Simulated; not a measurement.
# The first electron to leave Pr⁺

Pr⁺ stands in [Xe] 4f3 6s1. From which sub-shell is an electron easiest to take? Each removal is a run of its own. The parent's configuration is the lowest that an earlier search found at this level.

The numbers are computed with a radial shooting solver on a logarithmic mesh, Libxc functionals (scalar-relativistic Kohn-Sham, PBE, spin-polarised, spherical densities, finite nucleus; open shells are filled with parallel spins first), except any that are marked as measured or tabulated.

5 further runs of the same task are left out: 1 that didn't finish, 4 set aside as unsound or not needed.

## 1. The system

```
element            : praseodymium (Z = 59)
charge             : +1
electrons          : 58
configuration      : [Xe] 4f3 6s1
nuclear rms radius : 4.8919 fm
```

The outer shells:

Pr⁺
```
[Xe] core
4f [↑ ][↑ ][↑ ][  ][  ][  ][  ]
6s [↑ ]
```

In the logs a row gives level, spin channel, occupation and eigenvalue; Etot, Ekin, Encl (electron-nucleus), Eh (Hartree) and Exc are energies, all in hartree; err is the last residual, it the number of iterations.

## 2. The parent, Pr⁺

The parent was computed earlier with the same settings: E = -9236.713084 hartree. Its outer levels (eV):

```
  level  occupation  energy (eV)
4d down           5      -114.87
  5s up           1      -45.422
5s down           1      -43.924
  5p up           3      -27.764
5p down           3      -26.525
  6s up           1       -8.433
  4f up           3       -7.701
4f down           0       -5.806
```

## 3. Remove 4f: [Xe] 4f2 6s1

Settings of this run:

```text
Z 59
configuration [Xe] 4f2 6s1
relativity scalar-relativistic
functional pbe,pbe
spin polarised
nucleus finite rms 4.8919 fm
c 137.035999084
```

Output:

```text
1s      1   1.0000       -1537.36134119
2s      1   1.0000        -248.01392997
2p      1   3.0000        -222.00979047
3s      1   1.0000         -54.18434566
3p      1   3.0000         -45.94699138
3d      1   5.0000         -34.37635423
4s      1   1.0000         -11.45177083
4p      1   3.0000          -8.75497102
4d      1   5.0000          -4.89496510
4f      1   2.0000          -0.82242860
5s      1   1.0000          -2.13383094
5p      1   3.0000          -1.45321202
6s      1   1.0000          -0.57087780
1s      2   1.0000       -1537.36084665
2s      2   1.0000        -248.01347603
2p      2   3.0000        -222.00941453
3s      2   1.0000         -54.16350077
3p      2   3.0000         -45.92623948
3d      2   5.0000         -34.36018809
4s      2   1.0000         -11.39361976
4p      2   3.0000          -8.69623205
4d      2   5.0000          -4.83549740
4f      2   0.0000          -0.76769558
5s      2   1.0000          -2.09448734
5p      2   3.0000          -1.41995858
6s      2   0.0000          -0.53022344
Etot -9236.169630250179
Ekin 9808.777382481192
Encl -22362.572768326787
Eh 3532.6603253083185
Exc -215.03456971290245
err 1.1481510812514862e-08
it 14
```

E − E(parent) = 14.788 eV.

## 4. Remove 6s: [Xe] 4f3

Settings, as their differences from step 3:

```diff
@@ -1,3 +1,3 @@
 Z 59
-configuration [Xe] 4f2 6s1
+configuration [Xe] 4f3
 relativity scalar-relativistic
```

Output:

```text
1s      1   1.0000       -1537.02862944
2s      1   1.0000        -247.65554215
2p      1   3.0000        -221.65519625
3s      1   1.0000         -53.79384583
3p      1   3.0000         -45.55726318
3d      1   5.0000         -33.98902718
4s      1   1.0000         -11.08875063
4p      1   3.0000          -8.39908955
4d      1   5.0000          -4.55215459
4f      1   3.0000          -0.53414362
5s      1   1.0000          -1.92306838
5p      1   3.0000          -1.27102219
1s      2   1.0000       -1537.02864921
2s      2   1.0000        -247.65544465
2p      2   3.0000        -221.65517449
3s      2   1.0000         -53.76720445
3p      2   3.0000         -45.53074913
3d      2   5.0000         -33.96849078
4s      2   1.0000         -11.01244335
4p      2   3.0000          -8.32178975
4d      2   5.0000          -4.47361655
4f      2   0.0000          -0.46596417
5s      2   1.0000          -1.87041310
5p      2   3.0000          -1.22989804
Etot -9236.313491983097
Ekin 9808.744424921078
Encl -22381.65200893229
Eh 3552.142409132631
Exc -215.5483171045167
err 9.753552244468355e-09
it 15
```

E − E(parent) = 10.873 eV.

## 5. Remove 5p: [Kr] 4d10 4f3 5s2 5p5 6s1

Settings, as their differences from step 4:

```diff
@@ -1,3 +1,3 @@
 Z 59
-configuration [Xe] 4f3
+configuration [Kr] 4d10 4f3 5s2 5p5 6s1
 relativity scalar-relativistic
```

Output:

```text
1s      1   1.0000       -1537.23152410
2s      1   1.0000        -247.85064230
2p      1   3.0000        -221.85170760
3s      1   1.0000         -53.98258654
3p      1   3.0000         -45.74630445
3d      1   5.0000         -34.17843571
4s      1   1.0000         -11.27791575
4p      1   3.0000          -8.58870431
4d      1   5.0000          -4.74265093
4f      1   3.0000          -0.71675213
5s      1   1.0000          -2.10081488
5p      1   3.0000          -1.43378443
6s      1   1.0000          -0.56942362
1s      2   1.0000       -1537.22875779
2s      2   1.0000        -247.84905610
2p      2   3.0000        -221.84941731
3s      2   1.0000         -53.95276430
3p      2   3.0000         -45.71632934
3d      2   5.0000         -34.15473692
4s      2   1.0000         -11.19431504
4p      2   3.0000          -8.50393825
4d      2   5.0000          -4.65505068
4f      2   0.0000          -0.62655018
5s      2   1.0000          -2.01037683
5p      2   2.0000          -1.35215762
6s      2   0.0000          -0.51640398
Etot -9235.553167669003
Ekin 9808.017300888227
Encl -22369.93222015595
Eh 3541.6852533793904
Exc -215.32350178066721
err 9.32899382493397e-09
it 15
```

E − E(parent) = 31.563 eV.

## 6. Remove 5s: [Kr] 4d10 4f3 5s1 5p6 6s1

Settings of this run:

```text
Z 59
configuration [Kr] 4d10 4f3 5s1 5p6 6s1
relativity scalar-relativistic
functional pbe,pbe
spin polarised
nucleus finite rms 4.8919 fm
c 137.035999084
```

Output:

```text
1s      1   1.0000       -1537.27499906
2s      1   1.0000        -247.89247758
2p      1   3.0000        -221.89295331
3s      1   1.0000         -54.02364437
3p      1   3.0000         -45.78724717
3d      1   5.0000         -34.21949523
4s      1   1.0000         -11.31986972
4p      1   3.0000          -8.63076189
4d      1   5.0000          -4.78453972
4f      1   3.0000          -0.75203327
5s      1   1.0000          -2.12662751
5p      1   3.0000          -1.45336545
6s      1   1.0000          -0.57203340
1s      2   1.0000       -1537.27109062
2s      2   1.0000        -247.88991189
2p      2   3.0000        -221.89038281
3s      2   1.0000         -53.99225705
3p      2   3.0000         -45.75590138
3d      2   5.0000         -34.19465140
4s      2   1.0000         -11.23314484
4p      2   3.0000          -8.54235089
4d      2   5.0000          -4.69187678
4f      2   0.0000          -0.65642848
5s      2   0.0000          -2.03170547
5p      2   3.0000          -1.37247657
6s      2   0.0000          -0.52345318
Etot -9234.89454654875
Ekin 9807.20172518168
Encl -22366.37571920542
Eh 3539.558139103942
Exc -215.27869162895007
err 6.719145459760663e-09
it 15
```

E − E(parent) = 49.485 eV.

## 7. Ion rearranged (move 4f to 6p after a removal): [Xe] 4f2 6p1

Settings of this run:

```text
Z 59
configuration [Xe] 4f2 6p1
relativity scalar-relativistic
functional pbe,pbe
spin polarised
nucleus finite rms 4.8919 fm
c 137.035999084
```

Output:

```text
1s      1   1.0000       -1537.40036304
2s      1   1.0000        -248.05288651
2p      1   3.0000        -222.04874958
3s      1   1.0000         -54.22325666
3p      1   3.0000         -45.98591446
3d      1   5.0000         -34.41531581
4s      1   1.0000         -11.49070622
4p      1   3.0000          -8.79385945
4d      1   5.0000          -4.93375049
4f      1   2.0000          -0.86043863
5s      1   1.0000          -2.17168078
5p      1   3.0000          -1.48887438
6p      1   1.0000          -0.44453922
1s      2   1.0000       -1537.40002554
2s      2   1.0000        -248.05258474
2p      2   3.0000        -222.04839532
3s      2   1.0000         -54.20251146
3p      2   3.0000         -45.96522628
3d      2   5.0000         -34.39920911
4s      2   1.0000         -11.43265081
4p      2   3.0000          -8.73527748
4d      2   5.0000          -4.87456438
4f      2   0.0000          -0.80646273
5s      2   1.0000          -2.13324747
5p      2   3.0000          -1.45786255
6p      2   0.0000          -0.40131113
Etot -9236.022341629
Ekin 9808.606996439437
Encl -22360.092352893218
Eh 3530.4617772150987
Exc -214.9987623903173
err 2.3003587618559894e-09
it 16
```

E − E(parent) = 18.796 eV.

## 8. Ion rearranged (move 4f to 5d after a removal): [Xe] 4f2 5d1

Settings, as their differences from step 7:

```diff
@@ -1,3 +1,3 @@
 Z 59
-configuration [Xe] 4f2 6p1
+configuration [Xe] 4f2 5d1
 relativity scalar-relativistic
```

Output:

```text
1s      1   1.0000       -1537.26583189
2s      1   1.0000        -247.91488002
2p      1   3.0000        -221.91071012
3s      1   1.0000         -54.08726681
3p      1   3.0000         -45.84992536
3d      1   5.0000         -34.27896449
4s      1   1.0000         -11.35596024
4p      1   3.0000          -8.65889518
4d      1   5.0000          -4.79834260
4f      1   2.0000          -0.72930216
5s      1   1.0000          -2.04669358
5p      1   3.0000          -1.37437964
5d      1   1.0000          -0.56582130
1s      2   1.0000       -1537.26595581
2s      2   1.0000        -247.91347995
2p      2   3.0000        -221.90970191
3s      2   1.0000         -54.06653977
3p      2   3.0000         -45.82922644
3d      2   5.0000         -34.26238361
4s      2   1.0000         -11.29744017
4p      2   3.0000          -8.60004327
4d      2   5.0000          -4.73897024
4f      2   0.0000          -0.67211405
5s      2   1.0000          -1.99768195
5p      2   3.0000          -1.32862770
5d      2   0.0000          -0.52749761
Etot -9236.218406774426
Ekin 9808.76297422725
Encl -22367.917255568012
Eh 3538.113387701252
Exc -215.17751313491476
err 9.182865519581951e-09
it 14
```

E − E(parent) = 13.461 eV.

## 9. Results

```
                                          case        final configuration  Δ-SCF (eV)  −ε of the level emptied (eV)
                                     remove 6s                   [Xe] 4f3      10.873                         8.433
ion rearranged (move 4f to 5d after a removal)               [Xe] 4f2 5d1      13.461                             -
                                     remove 4f               [Xe] 4f2 6s1      14.788                         7.701
ion rearranged (move 4f to 6p after a removal)               [Xe] 4f2 6p1      18.796                             -
                                     remove 5p  [Kr] 4d10 4f3 5s2 5p5 6s1      31.563                        26.525
                                     remove 5s  [Kr] 4d10 4f3 5s1 5p6 6s1      49.485                        43.924
```

In words: Removal from 6s costs least (10.873 eV), ahead of 4f (14.788 eV). The highest eigenvalue of the parent belongs to 4f up, so the eigenvalues alone would have pointed elsewhere. NIST lists 10.63 eV (semi-empirical), between the same two configurations. Open shells are spherical and high-spin; term and fine-structure splittings are not resolved. Spin-orbit splitting is averaged out at the scalar-relativistic level.

Run times: 7 timed runs behind this needed 0.18 to 0.2 s of wall time each (median 0.18 s), on one thread (processor not recorded).
